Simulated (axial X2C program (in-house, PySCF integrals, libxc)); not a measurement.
**HgB: from the state search to constants**

What are the state, bond length, wavenumber and bond energy of HgB, and what does spin–orbit coupling change?

Method: all-electron X2C, Hg dyall-cv3z, B dyall-v3z; program: an in-house X2C program for linear molecules on PySCF integrals.

All values are calculated.

### Step 1. The job

Contents of task.json:

```json
{
 "zs": [
  80,
  5
 ],
 "q": 0,
 "bas": [
  "dyall-cv3z",
  "dyall-v3z"
 ],
 "levels": [
  "PBE0",
  "HF",
  "BLYP"
 ],
 "cc": true,
 "r0": 2.18,
 "thr": -2.0,
 "nmax": 90,
 "npts": 10,
 "nst": 2,
 "ntry": 6
}
```

Keys: zs atomic numbers; q charge; bas basis sets; levels methods (HF also brings MP2); cc coupled cluster on or off; r0 starting distance in Å; thr threshold in hartree for freezing inner shells (an s shell follows its p shell); nmax most natural virtual spinors; npts points asked for on the curve; nst determinants followed; ntry starts of the search.

The run is started by

```bash
python so2c.py task.json out
```

Spin-free means the one-electron spin-free X2C Hamiltonian; two-component (2c) means X2C with spin–orbit coupling and atomic mean-field two-electron Coulomb and Gaunt terms. Basis: Hg dyall-cv3z contracted to [13s14p9d6f4g], B dyall-v3z contracted to [7s6p2d1f]; Gaussian nuclei, density fitting. Masses: Hg 201.971 u, B 11.009 u.

Notation: σ, π±, δ± give the projection m of an orbital's angular momentum (0, ±1, ±2), α and β its spin, Λ and M_S the sums; ω is the projection of a spinor's total angular momentum and Ω the sum. Logs are in hartree.

The results follow Hamiltonian by Hamiltonian and level by level.

### Step 2. Which state to follow

PBE0 moves the distance from 2.180 Å to 2.250 Å and compares determinants there.

Spin-free determinants:

| ΔE (eV) | state | open shells |
| --- | --- | --- |
| 0.00 | M_S = 1/2, Λ = 1 | beyond closed shells: π+α |
| 0.60 | M_S = 1/2, Λ = 0 | beyond closed shells: σα |
| 1.75 | M_S = 3/2, Λ = 0 | beyond closed shells: σα, π+α, π-α |
| 2.04 | M_S = 3/2, Λ = 1 | beyond closed shells: 2 × σα, π+α |
| 2.79 | M_S = 1/2, Λ = 1 | beyond closed shells: 2 × σα, π+β |
| 2.84 | M_S = 1/2, Λ = 0 | beyond closed shells: σβ, π+α, π-α |
| 3.18 | M_S = 1/2, Λ = 2 | beyond closed shells: σα, π+α, π+β |

Two-component determinants:

```csv
ΔE (eV),state,open shells
0.00,Ω = 1/2,excess of +ω over −ω: ω = 1/2
0.14,Ω = 3/2,excess of +ω over −ω: ω = 3/2
2.10,Ω = 5/2,"excess of +ω over −ω: 2 × ω = 1/2, ω = 3/2"
2.74,Ω = 1/2,"excess of +ω over −ω: 2 × ω = -1/2, ω = 3/2"
2.77,Ω = 3/2,excess of +ω over −ω: 3 × ω = 1/2
```

### Step 3. PBE0, spin-free

State followed: M_S = 1/2, Λ = 1 (beyond closed shells: π+α). The scan is laid around 2.250 Å, a first estimate of the minimum, and this SCF restarts from the orbitals of the search.

Output at 2.250 Å:

```text
spin-free X2C-1e  PBE0
basis functions 220  fitting functions 1117  grid points 5080
iter        total energy     max residual
   1     -19650.447571672     3.97e-05
   2     -19650.447571693     4.58e-05
   3     -19650.447571712     2.16e-05
   4     -19650.447571724     1.71e-05
   5     -19650.447571728     9.50e-06
converged
one-electron -27107.72434534  Coulomb 7745.07853198  exact exchange -94.01702842  xc functional -287.86067856  nuclear repulsion 94.07594861
```

Along the bond, energies from the lowest point:

| R (Å) | E (eV) | μ (D) | HOMO (eV) | LUMO (eV) | iterations |
| --- | --- | --- | --- | --- | --- |
| 2.115 | 0.0898 | -1.76 | -5.11 | -2.99 | 45 |
| 2.183 | 0.0347 | -1.71 | -5.09 | -2.94 | 38 |
| 2.250 | 0.0074 | -1.66 | -5.07 | -2.90 | 5 |
| 2.329 | 0.0000 | -1.59 | -5.06 | -2.86 | 38 |
| 2.408 | 0.0103 | -1.52 | -5.05 | -2.82 | 33 |
| 2.509 | 0.0392 | -1.42 | -5.05 | -2.78 | 33 |

Dipoles are positive if B is the positive end.

Outer orbitals at the reference distance:

| symmetry | occupied | ε (eV) | atomic character |
| --- | --- | --- | --- |
| σα | yes | -14.10 | 66% Hg d, 21% B s, 5% Hg s |
| σβ | yes | -13.82 | 78% Hg d, 12% B s, 4% B p |
| π+α | yes | -12.98 | 97% Hg d |
| π-α | yes | -12.92 | 98% Hg d |
| π-β | yes | -12.89 | 98% Hg d |
| π+β | yes | -12.89 | 98% Hg d |
| δ+α | yes | -12.72 | 100% Hg d |
| δ-α | yes | -12.71 | 100% Hg d |
| δ+β | yes | -12.69 | 100% Hg d |
| δ-β | yes | -12.69 | 100% Hg d |
| σα | yes | -11.20 | 38% B s, 32% Hg d, 22% Hg s |
| σβ | yes | -10.52 | 39% B s, 32% Hg s, 20% Hg d |
| σα | yes | -7.49 | 41% Hg s, 28% B p, 17% B s |
| σβ | yes | -7.05 | 34% Hg s, 25% B p, 24% B s |
| π+α | yes | -5.07 | 82% B p, 13% Hg p, 3% Hg d |
| π-α | no | -2.90 | 74% B p, 22% Hg p, 2% Hg d |
| σα | no | -2.43 | 48% B p, 33% Hg p, 15% Hg s |
| σβ | no | -2.24 | 49% B p, 33% Hg p, 13% Hg s |
| π-β | no | -2.06 | 61% B p, 36% Hg p |

PBE0 fields in the half plane through the axis: z from -2.4 to 4.5 Å across, distance from the axis 0.15 to 2.25 Å upwards; Hg lies at z = 0 and B at z = 2.250 Å; the ELF is damped to zero where the density is low.

log10 density (e/bohr³). Ten even steps from '0' (-4.45 ) to '9' (1.90 ):
```
000111222222112221111000
011122223222222222221100
011223333333333333222110
112233444443333333332211
122334455544444444433211
123344566655444554443221
123345677765555555443321
223445689865555775543321
```

ELF. Ten even steps from '0' (0.00 ) to '9' (0.96 ):
```
000001111100000111100000
000122222210001345421000
001233333321113677753100
012333333332125899875200
023333334332247999987410
123333455543358999998620
123333564653365117998630
122234633363470990998741
```

Re = 2.317 Å, ωe = 280.0 cm⁻¹, Be = 0.3008 cm⁻¹, De = 0.323 eV, μ = -1.60 D.

### Step 4. HF, spin-free

The SCF at the reference distance of 2.250 Å:

```text
spin-free X2C-1e  HF
basis functions 220  fitting functions 1117  grid points 5080
iter        total energy     max residual
   1     -19644.637978418     1.33e+00
   2     -19644.676401343     1.64e-02
   3     -19644.677741009     9.95e-02
   4     -19644.678770707     1.34e-02
   5     -19644.678918695     4.01e-03
   6     -19644.679150196     1.86e-02
   7     -19644.679427150     2.31e-02
   8     -19644.679941283     2.84e-02
   9     -19644.680382835     3.00e-02
  10     -19644.681274449     2.04e-02
  11     -19644.683315043     2.39e-02
  12     -19644.684268373     3.71e-02
  13     -19644.684565555     1.22e-02
  14     -19644.684624303     2.72e-03
  15     -19644.684629776     2.01e-03
  16     -19644.684631387     1.52e-04
  17     -19644.684631831     4.46e-04
  18     -19644.684631979     2.47e-04
  19     -19644.684632003     3.07e-05
  20     -19644.684632005     1.73e-05
  21     -19644.684632006     5.93e-06
  22     -19644.684632006     2.00e-07
converged
one-electron -27110.04715607  Coulomb 7747.59639421  exact exchange -376.30981875  xc functional 0.00000000  nuclear repulsion 94.07594861
```

No constants are quoted: the lowest point is the long end of the scan.

### Step 5. BLYP, spin-free

Output at 2.250 Å:

```text
spin-free X2C-1e  BLYP
basis functions 220  fitting functions 1117  grid points 5080
iter        total energy     max residual
   1     -19651.806426537     4.80e-01
   2     -19651.811788838     1.38e-02
   3     -19651.812041552     1.48e-01
   4     -19651.813219828     1.23e-02
   5     -19651.813440909     9.35e-02
   6     -19651.814521701     1.28e-02
   7     -19651.814536609     6.10e-04
   8     -19651.814542213     1.94e-03
   9     -19651.814542633     4.25e-04
  10     -19651.814542801     2.85e-04
  11     -19651.814542812     1.24e-04
  12     -19651.814542814     4.15e-06
converged
one-electron -27105.22375756  Coulomb 7742.51695531  exact exchange 0.00000000  xc functional -383.18368917  nuclear repulsion 94.07594861
```

Re = 2.324 Å, ωe = 270.2 cm⁻¹, Be = 0.2991 cm⁻¹, De = 0.203 eV, μ = -1.37 D.

### Step 6. MP2 and beyond, spin-free

Correlated methods: 15 electrons correlated (frozen shells, counted by type: Hg 5 s, 4 p, 2 d, 1 f; B 1 s), 265 virtual spinors in MP2, 90 natural virtuals in coupled cluster.

Output of the correlated part at 2.250 Å:

```text
correlated 15  virtual 265  natural virtual 90  E(MP2) -0.495199396  MP2 remainder -0.036651922
iter   CCSD correlation   residual
   1     -0.426505687   1.69e-01
   2     -0.442994647   8.09e-02
   3     -0.448392481   5.20e-02
   4     -0.450577804   2.84e-02
   5     -0.451886145   1.37e-02
   6     -0.452283472   7.04e-03
   7     -0.452328197   3.12e-03
   8     -0.452390402   1.45e-03
   9     -0.452351595   5.90e-04
  10     -0.452359630   2.06e-04
  11     -0.452357661   7.07e-05
  12     -0.452359238   2.64e-05
  13     -0.452359501   1.05e-05
  14     -0.452359664   4.58e-06
  15     -0.452359821   2.53e-06
  16     -0.452359928   1.26e-06
  17     -0.452359969   6.40e-07
  18     -0.452360005   3.58e-07
  19     -0.452360015   1.85e-07
(T) -0.019866416  T1 0.0714  D1 0.1904  max T2 0.132
```

T1 in the output is the amplitude norm over the root of the electron number; divide by √2 for the Lee–Taylor value.

MP2: No constants are quoted: the lowest point is the long end of the scan.

CCSD: No constants are quoted: the lowest point is the long end of the scan.

CCSD(T): No constants are quoted: the lowest point is the long end of the scan.

### Step 7. A higher determinant, spin-free

State: M_S = 1/2, Λ = 0 (beyond closed shells: σα).

Output at the reference distance:

```text
spin-free X2C-1e  PBE0
basis functions 220  fitting functions 1117  grid points 5080
iter        total energy     max residual
   1     -19650.425621713     6.30e-05
   2     -19650.425621724     4.46e-05
   3     -19650.425621731     8.31e-06
converged
one-electron -27108.49782274  Coulomb 7745.88791120  exact exchange -94.02253279  xc functional -287.86912601  nuclear repulsion 94.07594861
```

| R (Å) | E above the lowest PBE0 point (eV) |
| --- | --- |
| 2.115 | 0.833 |
| 2.183 | 0.702 |
| 2.250 | 0.605 |
| 2.329 | 0.523 |
| 2.408 | 0.465 |
| 2.509 | 0.414 |

No constants are quoted: the lowest point is the long end of the scan.

### Step 8. The spin-free curves together

Energy (eV) of the followed determinant, spin-free, from each level's lowest point:

| R (Å) | PBE0 | HF (jumps) | MP2 (its reference jumps) | CCSD (its reference jumps) | CCSD(T) (its reference jumps) | BLYP |
| --- | --- | --- | --- | --- | --- | --- |
| 2.115 | 0.090 | 0.319 | 0.421 | 0.363 | 0.316 | 0.092 |
| 2.183 | 0.035 | 0.346 | 0.303 | 0.214 | 0.158 | 0.037 |
| 2.250 | 0.007 | 0.137 | 0.261 | 0.185 | 0.151 | 0.009 |
| 2.329 | 0.000 | 0.182 | 0.090 | 0.061 | 0.029 | 0.000 |
| 2.408 | 0.010 | 0.040 | 0.107 | 0.057 | 0.043 | 0.008 |
| 2.509 | 0.039 | 0.000 | 0.000 | 0.000 | 0.000 | 0.034 |

### Step 9. PBE0, 2c

State followed: Ω = 1/2 (excess of +ω over −ω: ω = 1/2). The scan is laid around 2.250 Å, a first estimate of the minimum, and this SCF restarts from the orbitals of the search.

The SCF at the reference distance of 2.250 Å:

```text
two-component X2C + atomic mean field  PBE0
basis functions 220  fitting functions 1117  grid points 5080
iter        total energy     max residual
   1     -19653.971736751     6.35e-05
   2     -19653.971736761     1.76e-05
   3     -19653.971736774     6.80e-05
   4     -19653.971736774     4.51e-05
   5     -19653.971736778     4.24e-06
converged
one-electron -27090.04672045  Coulomb 7742.37445656  exact exchange -94.00046249  xc functional -287.88682444  nuclear repulsion 94.07594861  atomic mean-field constant -18.48813457
```

Along the bond, energies from the lowest point:

| R (Å) | E (eV) | μ (D) | HOMO (eV) | LUMO (eV) | iterations |
| --- | --- | --- | --- | --- | --- |
| 2.115 | 0.0415 | -1.55 | -5.24 | -2.93 | 69 |
| 2.183 | 0.0081 | -1.51 | -5.20 | -2.90 | 47 |
| 2.250 | 0.0000 | -1.47 | -5.17 | -2.87 | 5 |
| 2.329 | 0.0121 | -1.42 | -5.14 | -2.84 | 46 |
| 2.408 | 0.0389 | -1.36 | -5.12 | -2.81 | 36 |
| 2.509 | 0.0851 | -1.28 | -5.11 | -2.77 | 36 |

Dipoles are positive if B is the positive end.

Outer spinors at the reference distance:

| ω | occupied | ε (eV) | atomic character | λ mixture |
| --- | --- | --- | --- | --- |
| -1/2 | yes | -14.52 | 80% Hg d, 12% B s, 3% B p | 74% σ, 26% π |
| 1/2 | yes | -14.43 | 88% Hg d, 6% B s, 2% B p | 64% σ, 36% π |
| 3/2 | yes | -13.86 | 100% Hg d | 77% δ, 23% π |
| -3/2 | yes | -13.84 | 100% Hg d | 76% δ, 24% π |
| -1/2 | yes | -13.00 | 74% Hg d, 16% B s, 5% Hg s | 67% π, 33% σ |
| 1/2 | yes | -12.83 | 81% Hg d, 10% B s, 3% Hg s | 62% π, 38% σ |
| -3/2 | yes | -12.14 | 98% Hg d | 76% π, 24% δ |
| 3/2 | yes | -12.12 | 98% Hg d | 77% π, 23% δ |
| -5/2 | yes | -11.97 | 100% Hg d | 100% δ |
| 5/2 | yes | -11.95 | 100% Hg d | 100% δ |
| -1/2 | yes | -11.07 | 42% Hg d, 32% B s, 19% Hg s | 93% σ, 7% π |
| 1/2 | yes | -10.50 | 36% B s, 30% Hg s, 26% Hg d | 97% σ, 3% π |
| -1/2 | yes | -7.48 | 41% Hg s, 29% B p, 17% B s | 100% σ |
| 1/2 | yes | -7.12 | 34% Hg s, 27% B p, 23% B s | 100% σ |
| 1/2 | yes | -5.17 | 78% B p, 17% Hg p, 3% Hg d | 96% π, 4% σ |
| -3/2 | no | -2.87 | 77% B p, 19% Hg p, 3% Hg d | 100% π |
| -1/2 | no | -2.59 | 47% B p, 38% Hg p, 11% Hg s | 74% σ, 26% π |
| 1/2 | no | -2.30 | 50% B p, 32% Hg p, 13% Hg s | 95% σ, 5% π |
| -1/2 | no | -2.12 | 60% B p, 33% Hg p, 4% Hg s | 74% π, 26% σ |

PBE0 fields in the half plane through the axis: z from -2.4 to 4.5 Å across, distance from the axis 0.15 to 2.25 Å upwards; Hg lies at z = 0 and B at z = 2.250 Å; the ELF is damped to zero where the density is low.

log10 density (e/bohr³). Ten even steps from ' ' (-4.46 ) to '@' (1.90 ):
```
    ........::::::::::::::....::..........      
  ......::::::::--::::::::::::::::::::::....    
  ....::::--------------------------::::::....  
....::::----==========------------------::::....
..::::----====++++++==================----::....
..::----====++******++++======++++======--::::..
..::----==++**######**++++++++++++++====----::..
::::--====++**%%@@%%**++++++++####++++==----::..
```

ELF. Ten even steps from '0' (0.00 ) to '9' (0.96 ):
```
000001111100000111100000
000122222211001344421000
001233333321113577753100
012333333332225789886300
023333334333247999997510
123333455543358899998630
123333564653466017999741
122234633363470991999741
```

Re = 2.243 Å, ωe = 320 cm⁻¹, ωexe = 5.77 cm⁻¹, Be = 0.3208 cm⁻¹, De = 0.421 eV, μ = -1.47 D.

### Step 10. HF, 2c

The SCF at the reference distance of 2.250 Å:

```text
two-component X2C + atomic mean field  HF
basis functions 220  fitting functions 1117  grid points 5080
iter        total energy     max residual
   1     -19648.086299797     1.33e+00
   2     -19648.125518072     1.76e-02
   3     -19648.127149340     1.05e-01
   4     -19648.128363201     1.83e-02
   5     -19648.128736761     1.02e-02
   6     -19648.129546443     4.67e-02
   7     -19648.130437423     6.48e-02
   8     -19648.131528704     6.15e-02
   9     -19648.133562412     2.08e-02
  10     -19648.135270089     2.98e-02
  11     -19648.135480361     1.57e-02
  12     -19648.135640469     5.60e-03
  13     -19648.135669289     5.51e-03
  14     -19648.135691111     1.60e-03
  15     -19648.135692845     9.15e-04
  16     -19648.135696248     5.29e-04
  17     -19648.135696831     1.77e-04
  18     -19648.135697673     2.69e-04
  19     -19648.135698383     4.69e-04
  20     -19648.135699142     4.29e-04
  21     -19648.135699643     1.44e-04
  22     -19648.135699909     7.51e-05
  23     -19648.135700008     1.18e-04
  24     -19648.135700034     5.22e-05
  25     -19648.135700038     6.88e-06
  26     -19648.135700039     3.65e-06
  27     -19648.135700039     2.18e-06
converged
one-electron -27092.43109248  Coulomb 7744.95108393  exact exchange -376.24350553  xc functional 0.00000000  nuclear repulsion 94.07594861  atomic mean-field constant -18.48813457
```

No constants are quoted: the lowest point is the long end of the scan.

### Step 11. BLYP, 2c

Output at 2.250 Å:

```text
two-component X2C + atomic mean field  BLYP
basis functions 220  fitting functions 1117  grid points 5080
iter        total energy     max residual
   1     -19655.364661137     4.81e-01
   2     -19655.370014120     1.40e-02
   3     -19655.372153252     5.64e-02
   4     -19655.372700013     3.84e-02
   5     -19655.372827950     2.93e-02
   6     -19655.372906755     9.01e-04
   7     -19655.372907345     1.89e-03
   8     -19655.372908493     9.09e-05
   9     -19655.372908522     1.70e-04
  10     -19655.372908558     2.65e-05
  11     -19655.372908569     2.21e-05
  12     -19655.372908571     7.23e-06
converged
one-electron -27087.55666975  Coulomb 7739.82438239  exact exchange 0.00000000  xc functional -383.22843525  nuclear repulsion 94.07594861  atomic mean-field constant -18.48813457
```

Re = 2.248 Å, ωe = 315 cm⁻¹, ωexe = 5.89 cm⁻¹, Be = 0.3195 cm⁻¹, De = 0.316 eV, μ = -1.22 D.

### Step 12. Correlated methods, 2c

Correlated methods: 15 electrons correlated (frozen shells, counted by type: Hg 5 s, 4 p, 2 d, 1 f; B 1 s), 265 virtual spinors in MP2, 90 natural virtuals in coupled cluster.

Output of the correlated part at 2.250 Å:

```text
correlated 15  virtual 265  natural virtual 90  E(MP2) -0.494310812  MP2 remainder -0.036957019
iter   CCSD correlation   residual
   1     -0.425427834   1.70e-01
   2     -0.442209664   8.10e-02
   3     -0.447684956   5.07e-02
   4     -0.449432382   2.69e-02
   5     -0.450707621   1.40e-02
   6     -0.451140606   7.15e-03
   7     -0.451174811   3.14e-03
   8     -0.451243273   1.59e-03
   9     -0.451200663   8.44e-04
  10     -0.451208002   5.29e-04
  11     -0.451200440   3.96e-04
  12     -0.451205464   2.84e-04
  13     -0.451204958   1.56e-04
  14     -0.451206764   8.62e-05
  15     -0.451208875   5.29e-05
  16     -0.451210814   3.24e-05
  17     -0.451211894   1.77e-05
  18     -0.451212423   9.73e-06
  19     -0.451212489   4.77e-06
  20     -0.451212467   2.45e-06
  21     -0.451212442   1.55e-06
  22     -0.451212419   1.20e-06
  23     -0.451212402   9.07e-07
(T) -0.019653395  T1 0.0683  D1 0.1805  max T2 0.103
```

MP2: No constants are quoted: the lowest point is the long end of the scan.

CCSD: No constants are quoted: the lowest point is the long end of the scan.

CCSD(T): No constants are quoted: the reference changes its character somewhere along the scan, so the fit is set aside.

### Step 13. A higher determinant, 2c

State: Ω = 3/2 (excess of +ω over −ω: ω = 3/2).

Output at the reference distance:

```text
two-component X2C + atomic mean field  PBE0
basis functions 220  fitting functions 1117  grid points 5080
iter        total energy     max residual
   1     -19653.966668193     4.56e-05
   2     -19653.966668199     9.00e-06
converged
one-electron -27089.92122949  Coulomb 7742.25995156  exact exchange -94.00252729  xc functional -287.89067701  nuclear repulsion 94.07594861  atomic mean-field constant -18.48813457
```

| R (Å) | E above the lowest PBE0 point (eV) |
| --- | --- |
| 2.115 | 0.233 |
| 2.183 | 0.171 |
| 2.250 | 0.138 |
| 2.329 | 0.125 |
| 2.408 | 0.130 |
| 2.509 | 0.154 |

No constants are quoted: too few points lie around the minimum for a second fit to confirm the first.

### Step 14. The 2c curves together

Energy (eV) of the followed determinant, 2c, from each level's lowest point:

| R (Å) | PBE0 | HF (jumps) | MP2 (its reference jumps) | CCSD (its reference jumps) | CCSD(T) (its reference jumps) | BLYP |
| --- | --- | --- | --- | --- | --- | --- |
| 2.115 | 0.042 | 0.233 | 0.240 | 0.228 | 0.206 | 0.044 |
| 2.183 | 0.008 | 0.341 | 0.205 | 0.143 | 0.100 | 0.009 |
| 2.250 | 0.000 | 0.085 | 0.139 | 0.102 | 0.093 | 0.000 |
| 2.329 | 0.012 | 0.209 | 0.024 | 0.020 | 0.000 | 0.011 |
| 2.408 | 0.039 | 0.021 | 0.056 | 0.028 | 0.038 | 0.036 |
| 2.509 | 0.085 | 0.000 | 0.000 | 0.000 | 0.022 | 0.080 |

The whole job took 4.6 min on 1 thread of Arm Neoverse V1, shared host; peak memory 1 GiB.

### Step 15. Results

Lowest determinant that the search found at its distance, spin-free: M_S = 1/2, Λ = 1 (beyond closed shells: π+α).

Lowest determinant that the search found at its distance, 2c: Ω = 1/2 (excess of +ω over −ω: ω = 1/2).

| Hamiltonian | level | Re (Å) | ωe (cm⁻¹) | De (eV) | μ (D) |
| --- | --- | --- | --- | --- | --- |
| spin-free | PBE0 | 2.317 | 280.0 | 0.323 | -1.60 |
| spin-free | BLYP | 2.324 | 270.2 | 0.203 | -1.37 |
| 2c | PBE0 | 2.243 | 320 | 0.421 | -1.47 |
| 2c | BLYP | 2.248 | 315 | 0.316 | -1.22 |

Dipoles are positive if B is the positive end. No constants: spin-free HF (the lowest point is the long end of the scan); spin-free MP2 (the lowest point is the long end of the scan); spin-free CCSD (the lowest point is the long end of the scan); spin-free CCSD(T) (the lowest point is the long end of the scan); 2c HF (the lowest point is the long end of the scan); 2c MP2 (the lowest point is the long end of the scan); 2c CCSD (the lowest point is the long end of the scan); 2c CCSD(T) (the reference changes its character somewhere along the scan, so the fit is set aside).

Time per point (s) on 1 thread of Arm Neoverse V1, shared host (2c runs); the times are rough: PBE0 3.3, BLYP 1.1.

**Reading.** At PBE0, going from spin-free to two-component changes Re by -73 mÅ, ωe by +14.2 %, so spin–orbit coupling matters for this bond. It costs about 1.8 times the time. De moves by +0.10 eV; both De rest on single-determinant atoms, which can miss part of an open shell's spin–orbit lowering.

De refers to Hg + B, each in the lowest determinant found, which need not be this curve's own limit. The state is a single determinant with fixed occupations, the lowest that a limited PBE0 search found. Dissociation energies refer to the lowest single-determinant-based atoms at the same level and basis. Density functionals use the spin component along the axis (collinear).
